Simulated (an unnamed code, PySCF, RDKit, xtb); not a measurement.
**MgNH2BrO: a search for the lowest isomer**

Only the formula MgNH2BrO is given. Aim: find the structure of lowest free energy at 298.15 K, then its properties.

The funnel: GFN2-xTB relaxations, single points with a density functional, relaxations at B3LYP-D3(BJ)/def2-SVP, harmonic vibrations, and a last energy at a higher level. All values are calculated.

7 further runs of the same task are left out: 7 set aside as unsound or not needed.

### Step 1. Candidates

All bonding patterns within simple valence rules are listed by program: one Lewis structure each, at most two rings and one unusual centre or charged pair. O–O, O–halogen and N–halogen bonds and N–N–N chains are not drawn. That gives 7 candidates.

```
label                SMILES     spin
 c369      N=[O+][MgH-][Br]  singlet
 c515          N[O][Mg][Br]  singlet
 c531  [Br][Mg-]1[NH2+][O]1  singlet
 c548     O=[NH+][MgH-][Br]  singlet
 c625         O[NH][Mg][Br]  singlet
 c855    [O-][NH2+][Mg][Br]  singlet
 c956  [Br][Mg-]1[NH][OH+]1  singlet
```

Candidates are built by distance geometry, with a force field where one applies, in up to four conformers (letters a to d). 11 starts with atoms placed at random are added, to find patterns that the rules miss.

### Step 2. Cheap relaxation of all starts

All 20 starts are relaxed the same way. One of them, c956a (enumerated, embedded by distance geometry and UFF), in full:

Contents of start.xyz:

```xyz
6
c956a
Br    -3.297094     1.451767     1.589494
Mg    -1.231186     0.572470     0.373151
N     -0.334703    -0.921473    -0.748947
O     -0.305504     0.285038    -1.343956
H      0.594249    -1.083696    -0.167802
H      0.584706     0.695036    -1.168440
```

Started as:

```bash
$ xtb start.xyz --gfn 2 --opt
```

Log, shortened:

```text
* xtb version 6.7.1
[...]
          :  # basis functions                  30          :
[...]
          :  # electrons                        22          :
[...]
          :  Hamiltonian                  GFN2-xTB          :
[...]
          :  net charge                          0          :
          :  unpaired electrons                  0          :
[...]
   *** convergence criteria satisfied after 27 iterations ***
[...]
   *** GEOMETRY OPTIMIZATION CONVERGED AFTER 43 ITERATIONS ***
[...]
   *** convergence criteria satisfied after 3 iterations ***
[...]
         ::                     SUMMARY                     ::
         :::::::::::::::::::::::::::::::::::::::::::::::::::::
         :: total energy             -12.628273479630 Eh    ::
         :: gradient norm              0.000762283915 Eh/a0 ::
         :: HOMO-LUMO gap              2.000523920254 eV    ::
         ::.................................................::
         :: SCC energy               -12.672561377381 Eh    ::
         :: -> isotropic ES            0.085954772713 Eh    ::
         :: -> anisotropic ES         -0.005301968082 Eh    ::
         :: -> anisotropic XC         -0.001414232543 Eh    ::
         :: -> dispersion             -0.002940183119 Eh    ::
         :: repulsion energy           0.044287897751 Eh    ::
         :: add. restraining           0.000000000000 Eh    ::
         :: total charge              -0.000000000000 e     ::
         :::::::::::::::::::::::::::::::::::::::::::::::::::::
[...]
        11        2.0000           -0.3717097             -10.1147 (HOMO)
        12                         -0.2981918              -8.1142 (LUMO)
[...]
     #   Z          covCN         q      C6AA      α(0)
     1  35          0.756    -0.241   191.156    22.290
     2  12          1.984     0.464   105.499    23.955
     3   7          2.503    -0.313    28.114     7.874
     4   8          2.181    -0.369    20.198     6.070
     5   1          0.863     0.147     1.419     1.866
     6   1          0.804     0.312     0.687     1.302
[...]
     #   Z sym  total        # sym  WBO       # sym  WBO       # sym  WBO
 ---------------------------------------------------------------------------
     1  35      1.249 --     2      1.057     3      0.186
     2  12      2.094 --     1      1.057     3      0.824     4      0.186
     3   7      2.951 --     4      0.987     5      0.952     2      0.824
                             1      0.186
     4   8      2.072 --     3      0.987     6      0.891     2      0.186
     5   1      0.978 --     3      0.952
     6   1      0.903 --     4      0.891
 ---------------------------------------------------------------------------
[...]
molecular dipole:
                 x           y           z       tot (Debye)
 q only:        0.376      -0.761       0.148
   full:        1.341      -1.746       0.481       5.728
molecular quadrupole (traceless):
[...]
          | TOTAL ENERGY              -12.628273479630 Eh   |
          | GRADIENT NORM               0.000762283915 Eh/α |
          | HOMO-LUMO GAP               2.000523920254 eV   |
           -------------------------------------------------
[...]
```

### Step 3. What the search left

20 of the 20 relaxations converged; 8 ended on a minimum already found. 12 distinct structures remain:

```csv
label,start,SMILES after,spin,energy (kcal/mol),note
c855a,drawn,[Br][Mg]1[NH2][O]1 ‡,singlet,0.0,bonds changed
c515a,drawn and random,N[O][Mg][Br],singlet,0.2,
c956a,drawn and random,[Br][Mg]1[NH][OH]1 ‡,singlet,11.4,
c072,random,O[NH][Mg][Br],singlet,16.5,
c988,random,[NH][O][MgH][Br] ‡,singlet,22.2,
c369c,drawn,[NH][O][MgH][Br] ‡,singlet,31.1,
c704,random,[NH2][Mg]1[O][Br]1 ‡,singlet,33.8,
c369a,drawn,[NH][O][MgH][Br] ‡,singlet,35.0,
c548a,drawn,[Br][MgH]1[NH][O]1 ‡,singlet,35.9,bonds changed
c369b,drawn,[NH][O][MgH][Br] ‡,singlet,36.6,
c484,random,[N]1[O][MgH2][Br]1 ‡,singlet,52.5,
c623,random,[N][Mg]([OH2])[Br] ‡,singlet,87.5,
```

‡ marks the bonded skeleton alone, with all bonds drawn single: no Lewis structure was assigned that passes a check against the bond lengths.

### Step 4. Single points on the low minima

A choice of the minima (the low ones first, few conformers of a pattern, up to a cap) and the lowest that fell apart get a single point at r2SCAN-D4/def2-SVP on the tight-binding geometry, and one at HF/STO-3G for comparison. The lowest singlets are also tried as triplets at the same geometry (label ending in t). The first, c855a:

Contents of input.yaml:

```yaml
basis:
  gaussian:
    orbitals: def2-SVP
crystal:
  periodic: [false, false, false]
  atoms:
    - {symbol: Br, position_ang: [-2.794538, -1.740559, -2.054033]}
    - {symbol: Mg, position_ang: [-1.173020, -0.656614, -0.825554]}
    - {symbol: N, position_ang: [0.148886, 0.516022, 0.285467]}
    - {symbol: O, position_ang: [-1.180226, 0.966817, -0.110674]}
    - {symbol: H, position_ang: [0.780635, 1.235536, -0.077379]}
    - {symbol: H, position_ang: [0.161017, 0.626896, 1.302941]}
hamiltonian:
  xc: r2scan
  dispersion: d4
scf:
  lower_state_search: "off"
```

Started as:

```bash
$ dft run input.yaml --threads 2 --pin off --max-ram 4350MiB --events-out events.jsonl --progress --plain --runs-dir runs
```

Log, shortened:

```text
Warning: RAYON_NUM_THREADS=2 ignored (pool sized by the plan → 2); use --threads N
Functional definition: r2SCAN
  name "r2SCAN"
[...]
955 factors; their error is unknown
[...]
mean field -79045.76552797 eV, -2904.8783040087 hartree, gradient 3.6e-6 eV, S^2 0.000000; 0 other end points of the search recorded, 0 dependent functions left out
reference -79045.76554424 eV, -2904.8783046067 hartree; 32, 32 occupied and 56, 56 virtual orbitals, 955 factors
Total energy: -79045.78844008 eV, -2904.8791460130 hartree
Checks for a lower state left out: stability, starts, cluster_reference, orbital_swaps, neighbouring_geometries, increment
```

It took 1.4 s on 2 threads of Arm Neoverse V2, shared host.

Relative energies in kcal/mol, each column from its lowest structure that stays in one piece:

```csv
label,SMILES,spin,GFN2-xTB,HF/STO-3G,r2SCAN-D4/def2-SVP
c855a,[Br][Mg]1[NH2][O]1 ‡,singlet,0.0,0.0,0.0
c515a,N[O][Mg][Br],singlet,0.2,23.6,16.7
c956a,[Br][Mg]1[NH][OH]1 ‡,singlet,11.4,31.1,25.0
c072,O[NH][Mg][Br],singlet,16.5,40.4,32.2
c988,[NH][O][MgH][Br] ‡,singlet,22.2,77.5,63.4
c515at,N[O][Mg][Br],triplet,–,–,68.2
c956at,[Br][Mg]1[NH][OH]1 ‡,triplet,–,–,88.7
c855at,[Br][Mg]1[NH2][O]1 ‡,triplet,–,–,95.6
```

‡ marks the bonded skeleton alone, with all bonds drawn single: no Lewis structure was assigned that passes a check against the bond lengths.

### Step 5. Patterns that tight binding lost

Some ordinary bonding patterns rearranged or fell apart under GFN2-xTB. Their starts are relaxed at r2SCAN-D4/def2-SVP instead (label ending in r). The first, c548ar:

Contents of input.yaml:

```yaml
crystal:
  periodic: [false, false, false]
  atoms:
    - {symbol: Br, position_ang: [-1.586877, 1.769351, -2.560822]}
    - {symbol: Mg, position_ang: [-0.247946, 0.246302, -0.983273]}
    - {symbol: "N", position_ang: [-1.008685, -0.130702, 0.858081]}
    - {symbol: O, position_ang: [-2.028942, 0.270858, 1.220055]}
    - {symbol: H, position_ang: [-0.443558, -0.739653, 1.512639]}
    - {symbol: H, position_ang: [1.313783, -0.346632, -1.541965]}
basis:
  gaussian:
    orbitals: def2-SVP
magnetization:
  spin_polarized: false
scf:
  lower_state_search: "off"
relax:
  f_tol: 0.01
hamiltonian:
  xc: r2scan
  dispersion: d4
```

Started as:

```bash
$ dft run input.yaml --threads 2 --pin off --max-ram 4350MiB --events-out events.jsonl --progress --plain --runs-dir runs
```

Log, shortened:

```text
Warning: RAYON_NUM_THREADS=2 ignored (pool sized by the plan → 2); use --threads N
[...]
[... 2 set-up lines as earlier in the session ...]
[...]
955 factors; their error is unknown
[...]
mean field -79042.83382036 eV, -2904.7705657411 hartree, gradient 2.2e-6 eV, S^2 0.000000; 0 other end points of the search recorded, 0 dependent functions left out
[...]
reference -79042.83383528 eV, -2904.7705662896 hartree; 32, 32 occupied and 56, 56 virtual orbitals, 955 factors
relax step   1: F+E_penalty+E_count = -79042.85872206 eV  Δ(F+E_penalty+E_count) = +0.000e0 eV  max|allowed force component| = 3.996e0 eV/Å  Δτ_max = 0.0000 Å  (57 SCF iters, accepted)
[...]
relax step   6: F+E_penalty+E_count = -79043.55903268 eV  Δ(F+E_penalty+E_count) = -4.066e-2 eV  max|allowed force component| = 1.169e0 eV/Å  Δτ_max = 0.0671 Å  (22 SCF iters, accepted)
[...]
relax step  20: F+E_penalty+E_count = -79043.73310841 eV  Δ(F+E_penalty+E_count) = -1.828e-5 eV  max|allowed force component| = 8.732e-3 eV/Å  Δτ_max = 0.0027 Å  (24 SCF iters, accepted)
Total energy: -79043.73312207 eV, -2904.8036144693 hartree
Atom 0 at    -1.378832     2.214136    -2.662409 Å, force     0.000940    -0.001689     0.001358 eV/Å
Atom 1 at    -0.453296     0.537203    -1.276735 Å, force    -0.000775     0.002679    -0.001944 eV/Å
Atom 2 at    -0.909361    -0.036071     0.756419 Å, force    -0.008196     0.000094     0.002193 eV/Å
Atom 3 at    -1.828548    -0.759246     1.066990 Å, force     0.008732     0.003089    -0.000080 eV/Å
Atom 4 at    -0.080179    -0.142985     1.410501 Å, force    -0.002330    -0.002440    -0.001180 eV/Å
Atom 5 at     0.647991    -0.743513    -0.790051 Å, force     0.001629    -0.001733    -0.000347 eV/Å
Dipole moment:     0.317433    -0.220554     0.570480 e Å
Checks for a lower state left out: stability, starts, cluster_reference, orbital_swaps, neighbouring_geometries, increment
```

Wall time 38 s (2 threads of Arm Neoverse V2, shared host).

Energies at r2SCAN-D4/def2-SVP after that relaxation, from the lowest structure of the screen (which was not relaxed at this level):

```
 label              SMILES     spin  energy (kcal/mol)
c548ar  [O][NH][MgH][Br] ‡  singlet               47.4
```

‡ marks the bonded skeleton alone, with all bonds drawn single: no Lewis structure was assigned that passes a check against the bond lengths.

### Step 6. Third filter: density-functional geometries

3 candidates are relaxed at B3LYP-D3(BJ)/def2-SVP (chosen among the lowest in one piece). The first, c855a:

Contents of input.yaml:

```yaml
crystal:
  periodic: [false, false, false]
  atoms:
    - symbol: Br
      position_ang: [-2.794538, -1.740559, -2.054033]
    - symbol: Mg
      position_ang: [-1.173020, -0.656614, -0.825554]
    - symbol: "N"
      position_ang: [0.148886, 0.516022, 0.285467]
    - symbol: O
      position_ang: [-1.180226, 0.966817, -0.110674]
    - symbol: H
      position_ang: [0.780635, 1.235536, -0.077379]
    - symbol: H
      position_ang: [0.161017, 0.626896, 1.302941]
basis:
  gaussian:
    orbitals: def2-SVP
hamiltonian:
  xc: {name: B3LYP}
  dispersion: d3bj
scf:
  lower_state_search: "off"
relax:
  f_tol: 0.003
```

Started as:

```bash
$ dft run input.yaml --threads 2 --pin off --max-ram 4350MiB --events-out events.jsonl --progress --plain --runs-dir runs
```

Log, shortened:

```text
Warning: RAYON_NUM_THREADS=2 ignored (pool sized by the plan → 2); use --threads N
[...]
Functional definition: B3LYP
  name "B3LYP"
[...]
887 factors; integrals over basis functions are off by at most 5.0e-4 eV
[...]
mean field -79049.76175274 eV, -2905.0251625603 hartree, gradient 5.8e-6 eV, S^2 0.000000; 0 other end points of the search recorded, 0 dependent functions left out
[...]
reference -79049.76201219 eV, -2905.0251720947 hartree; 32, 32 occupied and 56, 56 virtual orbitals, 887 factors
relax step   1: F+E_penalty+E_count = -79049.96579583 eV  Δ(F+E_penalty+E_count) = +0.000e0 eV  max|allowed force component| = 1.666e0 eV/Å  Δτ_max = 0.0000 Å  (15 SCF iters, accepted)
[...]
relax step   3: F+E_penalty+E_count = -79050.35668845 eV  Δ(F+E_penalty+E_count) = -1.126e-1 eV  max|allowed force component| = 2.818e-1 eV/Å  Δτ_max = 0.1937 Å  (20 SCF iters, accepted)
[...]
relax step   9: F+E_penalty+E_count = -79050.38832220 eV  Δ(F+E_penalty+E_count) = -9.818e-7 eV  max|allowed force component| = 7.266e-4 eV/Å  Δτ_max = 0.0004 Å  (13 SCF iters, accepted)
Total energy: -79050.38858489 eV, -2905.0481982168 hartree
Atom 0 at    -2.518792    -2.055621    -2.065330 Å, force    -0.000048    -0.000036    -0.000039 eV/Å
Atom 1 at    -1.546563    -0.295237    -0.840396 Å, force     0.000086    -0.000157    -0.000032 eV/Å
Atom 2 at     0.062854     0.516397     0.245865 Å, force    -0.000424    -0.000011    -0.000164 eV/Å
Atom 3 at    -1.149107     1.307029     0.055603 Å, force    -0.000062     0.000206     0.000048 eV/Å
Atom 4 at     0.856933     1.046610    -0.127178 Å, force    -0.000070    -0.000278     0.000727 eV/Å
Atom 5 at     0.237429     0.428920     1.252204 Å, force     0.000518     0.000276    -0.000539 eV/Å
Dipole moment:     0.593431     0.149102     0.333283 e Å
Checks for a lower state left out: stability, starts, cluster_reference, orbital_swaps, neighbouring_geometries, increment
```

Wall time 13 s (2 threads of Arm Neoverse V2, shared host).

Energy change by step (eV): 0.0000, -0.2782, -0.3909, -0.4105, -0.4207, -0.4223, -0.4225, -0.4225, -0.4225.

After the run. Bond lengths: Br1–Mg2 2.355 Å, Mg2–N3 2.105 Å, Mg2–O4 1.878 Å, N3–O4 1.460 Å, N3–H5 1.025 Å, N3–H6 1.025 Å. Angles: Br1–Mg2–N3 150.8°, Br1–Mg2–O4 166.7°, N3–Mg2–O4 42.5°, Mg2–N3–O4 60.4°, Mg2–O4–N3 77.0°, Mg2–N3–H5 127.2°, Mg2–N3–H6 127.2°, O4–N3–H5 108.4°, O4–N3–H6 108.4°, H5–N3–H6 105.6°.

### Step 7. Ranking at B3LYP-D3(BJ)/def2-SVP

```csv
label,spin,r2SCAN-D4/def2-SVP (kcal/mol),"B3LYP-D3(BJ)/def2-SVP, relaxed (kcal/mol)",time,note
c855a,singlet,0.0,0.0,13 s,
c515a,singlet,16.7,0.0,15 s,same minimum as c855a
c956a,singlet,25.0,18.1,16 s,
```

c855a: Bond lengths: Br1–Mg2 2.355 Å, Mg2–N3 2.105 Å, Mg2–O4 1.878 Å, N3–O4 1.460 Å, N3–H5 1.025 Å, N3–H6 1.025 Å. Angles: Br1–Mg2–N3 150.8°, Br1–Mg2–O4 166.7°, N3–Mg2–O4 42.5°, Mg2–N3–O4 60.4°, Mg2–O4–N3 77.0°, Mg2–N3–H5 127.2°, Mg2–N3–H6 127.2°, O4–N3–H5 108.4°, O4–N3–H6 108.4°, H5–N3–H6 105.6°.

c515a: Bond lengths: Br1–Mg2 2.355 Å, Mg2–N3 2.105 Å, Mg2–O4 1.878 Å, N3–O4 1.460 Å, N3–H5 1.025 Å, N3–H6 1.025 Å. Angles: Br1–Mg2–N3 150.8°, Br1–Mg2–O4 166.7°, N3–Mg2–O4 42.5°, Mg2–N3–O4 60.4°, Mg2–O4–N3 77.0°, Mg2–N3–H5 127.2°, Mg2–N3–H6 127.2°, O4–N3–H5 108.4°, O4–N3–H6 108.4°, H5–N3–H6 105.6°.

c956a: Bond lengths: Br1–Mg2 2.357 Å, Mg2–N3 1.948 Å, Mg2–O4 2.049 Å, N3–H5 1.023 Å, O4–H6 0.968 Å. Angles: Br1–Mg2–N3 169.8°, Br1–Mg2–O4 143.4°, N3–Mg2–O4 45.3°, Mg2–N3–H5 128.8°, Mg2–O4–H6 127.9°.

### Step 8. Are they minima? Harmonic frequencies

The lowest few in one piece go on as finalists. Harmonic vibrations at B3LYP-D3(BJ)/def2-SVP test each finalist and give the zero-point energy and the thermal terms. The first, c855a:

Contents of input.yaml:

```yaml
basis:
  gaussian: {orbitals: def2-SVP}
crystal:
  periodic: [false, false, false]
  atoms:
    - {symbol: Br, position_ang: [-2.518792, -2.055621, -2.065330]}
    - {symbol: Mg, position_ang: [-1.546563, -0.295237, -0.840396]}
    - {symbol: "N", position_ang: [0.062854, 0.516397, 0.245865]}
    - {symbol: O, position_ang: [-1.149107, 1.307029, 0.055603]}
    - {symbol: H, position_ang: [0.856933, 1.046610, -0.127178]}
    - {symbol: H, position_ang: [0.237429, 0.428920, 1.252204]}
hamiltonian: {xc: {name: B3LYP}, dispersion: d3bj}
scf: {lower_state_search: "off"}
phonons: {}
```

Started as:

```bash
$ dft run input.yaml --threads 2 --pin off --max-ram 4350MiB --events-out events.jsonl --progress --plain --runs-dir runs
```

Log, shortened:

```text
Warning: RAYON_NUM_THREADS=2 ignored (pool sized by the plan → 2); use --threads N
[... 2 set-up lines as earlier in the session ...]
[...]
887 factors; integrals over basis functions are off by at most 2.0e-4 eV
[...]
mean field -79050.18956717 eV, -2905.0408844505 hartree, gradient 5.8e-6 eV, S^2 0.000000; 0 other end points of the search recorded, 0 dependent functions left out
[...]
reference -79050.18982996 eV, -2905.0408941078 hartree; 32, 32 occupied and 56, 56 virtual orbitals, 887 factors
[...]
887 factors; integrals over basis functions are off by at most 2.0e-4 eV
mean field -79050.18953095 eV, -2905.0408831195 hartree, gradient 2.0e-6 eV, S^2 0.000000; 0 other end points of the search recorded, 0 dependent functions left out
[...]
reference -79050.18979373 eV, -2905.0408927765 hartree; 32, 32 occupied and 56, 56 virtual orbitals, 887 factors
[...]
reference -79050.18969014 eV, -2905.0408889697 hartree; 32, 32 occupied and 56, 56 virtual orbitals, 887 factors
Total energy: -79050.38856473 eV, -2905.0481974761 hartree
Atom 0 at    -2.518792    -2.055621    -2.065330 Å, force    -0.000003    -0.000060    -0.000029 eV/Å
Atom 1 at    -1.546563    -0.295237    -0.840396 Å, force    -0.000031    -0.000260    -0.000129 eV/Å
Atom 2 at     0.062854     0.516397     0.245865 Å, force    -0.000482     0.000025    -0.000215 eV/Å
Atom 3 at    -1.149107     1.307029     0.055603 Å, force     0.000098     0.000307     0.000170 eV/Å
Atom 4 at     0.856933     1.046610    -0.127178 Å, force    -0.000093    -0.000293     0.000738 eV/Å
Atom 5 at     0.237429     0.428920     1.252204 Å, force     0.000511     0.000280    -0.000535 eV/Å
Dipole moment:     0.593431     0.149103     0.333283 e Å
Vibrations: 110.58 114.82 257.98 385.23 525.10 693.55 892.83 1150.44 1213.76 1620.79 3421.01 3487.85 cm⁻¹, zero-point energy 0.860074 eV
Checks for a lower state left out: stability, starts, cluster_reference, orbital_swaps, neighbouring_geometries, increment
```

It took 38 s on 2 threads of Arm Neoverse V2, shared host.

### Step 9. Thermal terms of the finalists

At 298.15 K and 1 atm, ideal gas, rigid rotor and harmonic oscillator:

```
label                SMILES     spin  point group  lowest mode (cm⁻¹)  zero-point (kcal/mol)  G − E (kcal/mol)
c855a  [Br][Mg]1[NH2][O]1 ‡  singlet           Cs                 111                   19.8               0.7
c956a  [Br][Mg]1[NH][OH]1 ‡  singlet           C1                 107                   18.7              -1.0
```

Chiral structures get −RT ln 2 for their mirror image.

‡ marks the bonded skeleton alone, with all bonds drawn single: no Lewis structure was assigned that passes a check against the bond lengths.

### Step 10. The final energy

Single points at CCSD(T)/def2-TZVP on the refined geometries decide the order.

c855a, CCSD(T)/def2-TZVP:

Contents of input.yaml:

```yaml
crystal:
  periodic: [false, false, false]
  atoms:
    - {symbol: Br, position_ang: [-2.518792, -2.055621, -2.065330]}
    - {symbol: Mg, position_ang: [-1.546563, -0.295237, -0.840396]}
    - {symbol: N, position_ang: [0.062854, 0.516397, 0.245865]}
    - {symbol: O, position_ang: [-1.149107, 1.307029, 0.055603]}
    - {symbol: H, position_ang: [0.856933, 1.046610, -0.127178]}
    - {symbol: H, position_ang: [0.237429, 0.428920, 1.252204]}
basis:
  gaussian:
    orbitals: def2-TZVP
correlation:
  method: ccsd_t
  frozen_orbitals: {O: 1, Mg: 1, H: 0, "N": 1, Br: 9}
```

Started as:

```bash
$ dft run input.yaml --threads 2 --pin off --max-ram 4350MiB --events-out events.jsonl --progress --plain --runs-dir runs
```

Log, shortened:

```text
Warning: RAYON_NUM_THREADS=2 ignored (pool sized by the plan → 2); use --threads N
Functional definition: HF
  name "HF"
[...]
1106 factors; integrals over basis functions are off by at most 1.4e-3 eV
[...]
mean field -78984.41911405 eV, -2902.6238648791 hartree, gradient 2.8e-6 eV, S^2 0.000000; 0 other end points of the search recorded, 0 dependent functions left out
12 core orbitals not correlated: weight in the atoms' cores, before any rotation towards them, 1.000 or more for the frozen orbitals, at most 0.000 for the correlated occupied ones
reference -78984.41911405 eV, -2902.6238648791 hartree; 20, 20 occupied and 122, 122 virtual orbitals, 1106 factors
second order -24.94470247 eV of doubles, -0.00000000 eV of singles
cycle   1  -24.87420219 eV  change    7.1e-2 eV  update   9.1e-2
[...]
cycle  10  -25.46117366 eV  change    1.2e-5 eV  update   2.4e-5
perturbative correction -0.80242620 eV, -0.0294886190 hartree
Total energy: -79010.68271390 eV, -2903.5890343717 hartree
```

It took 56 s on 2 threads of Arm Neoverse V2, shared host; peak memory 1.3 GiB.

(Continued in part 2 of 2.)
